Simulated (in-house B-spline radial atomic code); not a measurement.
# La³²⁺: ionisation energy by several methods

How far do functionals differ on the ionisation energy of La³²⁺? Each run solves La³²⁺ and then the next ion ([Ar] 3d6).

Program: in-house B-spline radial atomic code version 1. Level of theory: Dirac-Coulomb, several functionals; spherical all-electron atom at the radial basis limit. These are calculated values, not measurements, unless marked.

## 1. What is computed

```
element       : lanthanum (Z = 57)
charge        : +32
electrons     : 25
configuration : [Ar] 3d7
nucleus       : Fermi, rms radius 4.855 fm
```

Outer shells as boxes (Hund's rule):

[Ar] 3d7
```
[Ar] core
3d [↑↓][↑↓][↑ ][↑ ][↑ ]
```

The boxes only draw the filling; these runs are spin-restricted and spherical.

## 2. exchange-only LDA

Settings of the run:

```ini
Z = 57
electrons = 25.0
configuration = [Ar] 3d7
hamiltonian = dirac
method = lda,
spin_polarised = False
nucleus = fermi
rms_radius = 4.855
mass_number = 139
atomic_mass = 138.906362927
speed_of_light = 137.035999084
```

Main fields of the result record, rounded:

```text
status: converged
scf [iteration, energy, orbital gradient]:
  - [1, -7790.01528802, 3.77]
  - [2, -7839.26134294, 0.947]
  - [3, -7841.62165208, 0.364]
  - [4, -7841.98628217, 0.14]
  - [5, -7842.04691031, 0.032]
  - [6, -7842.0504167, 0.000246]
  - [7, -7842.05041683, 7.13e-07]
  - [8, -7842.05041683, 3.19e-08]
energy [hartree]: {"total": -7842.05041683, "kinetic": 8428.43161545, "nuclear": -17795.1512237, "coulomb": 1672.42995973, "xc": -147.76076825}
breit [hartree]: {"gaunt": 7.372425, "retardation": -0.7481048, "frequency_dependence": -0.08322246}
qed [hartree]: {"self_energy": 5.301029, "uehling": -0.7703936, "wichmann_kroll": 0.02001886}
recoil [hartree]: 0.02136429
total_with_corrections [hartree]: -7830.93730092
orbitals [hartree, bohr; first row names the columns]:
  - ["name", "occ", "eps", "<r>", "<r^2>", "<1/r>", "r_max", "density_at_nucleus", "small_component", "breit_shift", "self_energy", "hyperfine_A/g_I (MHz)"]
  - ["1s1/2", 2.0, -1471.1879, 0.025086, 0.00085489, 61.96, 0.01609, 143470.0, 0.044359, 3.7786, 2.2102, 60272000.0]
  - ["2s1/2", 2.0, -274.80049, 0.10663, 0.013461, 14.637, 0.091003, 17903.0, 0.0096771, 0.44895, 0.29067, 7245100.0]
  - ["2p1/2", 2.0, -262.39793, 0.089547, 0.0098689, 14.616, 0.069363, 585.78, 0.009706, 0.7014, 0.0054097, 2284000.0]
  - ["2p3/2", 4.0, -247.11246, 0.095566, 0.011109, 13.294, 0.0745, "-", 0.0091511, 0.50366, 0.02859, 328750.0]
  - ["3s1/2", 2.0, -91.874142, 0.2744, 0.085931, 5.492, 0.25495, 3993.8, 0.0031975, 0.096422, 0.067099, 1607400.0]
  - ["3p1/2", 2.0, -86.812434, 0.26259, 0.079889, 5.4204, 0.24073, 145.29, 0.0031474, 0.14631, 0.0028662, 497700.0]
  - ["3p3/2", 4.0, -83.522906, 0.27312, 0.086193, 5.089, 0.25115, "-", 0.0030026, 0.10401, 0.0075159, 71992.0]
  - ["3d3/2", 2.8, -75.040528, 0.24112, 0.067871, 4.9672, 0.19911, "-", 0.0028813, 0.080095, -0.00058657, 36120.0]
  - ["3d5/2", 4.2, -74.303184, 0.24437, 0.069575, 4.8829, 0.202, "-", 0.0028395, 0.0596, 0.0013702, 14755.0]
sum_r [bohr^k]: {"-1": 312.2017, "1": 4.69274, "2": 1.251468}
density_at_nucleus [bohr^-3]: 332198.5
radius_at_0.001 [bohr]: 0.8533
radius_enclosing [bohr]: {"0.5": 0.1728, "0.9": 0.3491, "0.99": 0.5023}
slater [hartree]:
  F0(3p1/2,3p1/2): 3.4265
  F0(3p1/2,3p3/2): 3.3566
  G2(3p1/2,3p3/2): 1.6669
  F0(3p1/2,3d3/2): 3.5457
  G1(3p1/2,3d3/2): 1.9051
  F0(3p1/2,3d5/2): 3.525
  G3(3p1/2,3d5/2): 1.2486
  F0(3p3/2,3p3/2): 3.2922
  F2(3p3/2,3p3/2): 1.654
  F0(3p3/2,3d3/2): 3.4651
  F2(3p3/2,3d3/2): 1.6551
  G1(3p3/2,3d3/2): 1.7768
  G3(3p3/2,3d3/2): 1.1777
  F0(3p3/2,3d5/2): 3.446
  F2(3p3/2,3d5/2): 1.6575
  G1(3p3/2,3d5/2): 1.7938
  G3(3p3/2,3d5/2): 1.1891
  F0(3d3/2,3d3/2): 3.7547
  F2(3d3/2,3d3/2): 1.9117
  F0(3d3/2,3d5/2): 3.7292
  F2(3d3/2,3d5/2): 1.9027
  G2(3d3/2,3d5/2): 1.8842
  G4(3d3/2,3d5/2): 1.2134
  F0(3d5/2,3d5/2): 3.7045
  F2(3d5/2,3d5/2): 1.8945
  F4(3d5/2,3d5/2): 1.2204
ionisation_energy [hartree]: 76.2992621
ionisation_energy_with_corrections [hartree]: 76.2626836
```

Run time: 0.9 s. Hardware: 1 thread, shared host.

The run also solves the next ion with the same method; the record keeps the difference, ionisation_energy. radius_at_0.001 is where the density falls to 0.001 electrons per bohr³.

Radial density 4πr²n(r) and radial functions P(r) = rR(r):

```csv
r (bohr),4πr²n,3p3/2,3d5/2
0.00160,5.708,0.0063,0.0000
0.00224,9.786,0.0119,0.0001
0.00313,16.25,0.0223,0.0002
0.00439,26.05,0.0418,0.0006
0.00614,39.30,0.0766,0.0015
0.00860,54.94,0.1379,0.0040
0.0120,68.93,0.2397,0.0101
0.0169,75.80,0.4061,0.0256
0.0236,72.24,0.6405,0.0613
0.0331,66.14,0.9322,0.1415
0.0463,73.09,1.1862,0.3048
0.0649,91.16,1.2088,0.6063
0.0909,89.69,0.7398,1.0750
0.127,65.27,-0.3030,1.6354
0.178,61.71,-1.5378,2.0462
0.250,64.92,-2.1190,1.9623
0.350,32.76,-1.6157,1.3236
0.490,5.447,-0.6732,0.5526
0.686,0.2090,-0.1303,0.1177
0.960,0.001129,-0.0090,0.0098
```

On the record's full grid the radial density has clear maxima near r = 0.017, 0.077, 0.21 bohr.

X-ray form factor of the spherical density:

```
sinθ/λ (1/Å)  f (electrons)
           0         25.000
         0.1         24.908
         0.2         24.635
         0.3         24.189
         0.4         23.584
         0.6         21.970
         0.8         19.969
           1         17.777
         1.4         13.516
         1.8         10.140
         2.5          6.783
           4          4.329
           6          2.401
```

## 3. relativistic LDA

The settings differ from step 2 so:

```diff
@@ -4,3 +4,3 @@
 hamiltonian = dirac
-method = lda,
+method = lda_x_rel,vwn
 spin_polarised = False
```

Result record:

```text
status: converged
scf [iteration, energy, orbital gradient]:
  - [1, -7781.28924134, 3.74]
  - [2, -7829.77438078, 0.942]
  - [3, -7832.11096397, 0.362]
  - [4, -7832.47090863, 0.139]
  - [5, -7832.530562, 0.0319]
  - [6, -7832.53404001, 0.00028]
  - [7, -7832.53404019, 6.45e-07]
  - [8, -7832.53404019, 3.1e-08]
energy [hartree]: {"total": -7832.53404019, "kinetic": 8390.98794447, "nuclear": -17755.6050579, "coulomb": 1670.11365811, "xc": -138.030584842}
qed [hartree]: {"self_energy": 5.264532, "uehling": -0.7646821, "wichmann_kroll": 0.0198758}
recoil [hartree]: 0.02135409
orbitals [hartree, bohr; first row names the columns]:
  - ["name", "occ", "eps", "<r>"]
  - ["1s1/2", 2.0, -1464.1219, 0.025164]
  - ["2s1/2", 2.0, -274.04179, 0.10689]
  - ["2p1/2", 2.0, -261.86494, 0.089732]
  - ["2p3/2", 4.0, -246.7147, 0.095726]
  - ["3s1/2", 2.0, -91.799484, 0.27486]
  - ["3p1/2", 2.0, -86.798929, 0.26292]
  - ["3p3/2", 4.0, -83.533583, 0.27338]
  - ["3d3/2", 2.8, -75.11443, 0.24123]
  - ["3d5/2", 4.2, -74.379487, 0.24448]
sum_r [bohr^k]: {"-1": 311.5078, "1": 4.69781, "2": 1.253836}
ionisation_energy [hartree]: 76.3746797
```

It took 0.62 s on 1 thread, shared host.

## 4. AM05

The settings differ from step 3 so:

```diff
@@ -4,3 +4,3 @@
 hamiltonian = dirac
-method = lda_x_rel,vwn
+method = am05
 spin_polarised = False
```

Result record:

```text
status: converged
scf [iteration, energy, orbital gradient]:
  - [1, -7793.65160491, 3.78]
  - [2, -7843.02444248, 0.938]
  - [3, -7845.33714509, 0.364]
  - [4, -7845.69638242, 0.141]
  - [5, -7845.75669582, 0.0315]
  - [6, -7845.76009032, 0.000248]
  - [7, -7845.76009045, 1.42e-06]
  - [8, -7845.76009045, 3.93e-08]
energy [hartree]: {"total": -7845.76009045, "kinetic": 8430.24460318, "nuclear": -17797.2145473, "coulomb": 1672.7044739, "xc": -151.494620205}
breit [hartree]: {"gaunt": 7.373665, "retardation": -0.7480572, "frequency_dependence": -0.08322674}
qed [hartree]: {"self_energy": 5.303344, "uehling": -0.7707583, "wichmann_kroll": 0.02002716}
recoil [hartree]: 0.02137969
total_with_corrections [hartree]: -7834.64371687
orbitals [hartree, bohr; first row names the columns]:
  - ["name", "occ", "eps", "<r>"]
  - ["1s1/2", 2.0, -1471.4339, 0.025083]
  - ["2s1/2", 2.0, -274.94042, 0.10661]
  - ["2p1/2", 2.0, -262.49797, 0.089547]
  - ["2p3/2", 4.0, -247.21454, 0.095565]
  - ["3s1/2", 2.0, -92.004135, 0.27427]
  - ["3p1/2", 2.0, -86.927425, 0.26252]
  - ["3p3/2", 4.0, -83.638206, 0.273]
  - ["3d3/2", 2.8, -75.148902, 0.24106]
  - ["3d5/2", 4.2, -74.411588, 0.24431]
sum_r [bohr^k]: {"-1": 312.2379, "1": 4.691378, "2": 1.250473}
ionisation_energy [hartree]: 76.4073571
ionisation_energy_with_corrections [hartree]: 76.3707764
```

Run time: 0.64 s. Hardware: 1 thread, shared host.

## 5. The ladder

| method | rung | total energy (hartree) | ΔSCF (eV) | −ε highest (eV) | ΔSCF less tabulated (eV) |
| --- | --- | --- | --- | --- | --- |
| exchange-only LDA | LDA | -7842.0504 | 2076.21 | 2021.89 (3d5/2) | +7.21 |
| relativistic LDA | LDA | -7832.5340 | 2078.26 | 2023.97 (3d5/2) | +9.26 |
| AM05 | GGA | -7845.7601 | 2079.15 | 2024.84 (3d5/2) | +10.15 |

**Reading.** Tables give 2069 ± 4 eV (tabulated theoretical; NIST Atomic Spectra Database) for the ionisation energy. exchange-only LDA misses by +7.21 eV, the least, and AM05 by +10.15 eV (0.49 %), the most. All methods miss on the same side by much the same amount, which points to something that they share. Open shells are averaged (over orientations, and over spins where the run is restricted), while tables refer to the lowest levels.

Members of this set that are not shown: 1 used exact exchange with fractional occupations of an open shell, which is unsound here.

Cost against accuracy (CPU time on one thread of a shared host; * marks runs that also wrote radial tables):

| method | CPU time | miss (eV) |
| --- | --- | --- |
| relativistic LDA | 0.62 s | +9.26 |
| AM05 | 0.64 s | +10.15 |
| exchange-only LDA* | 0.9 s | +7.21 |
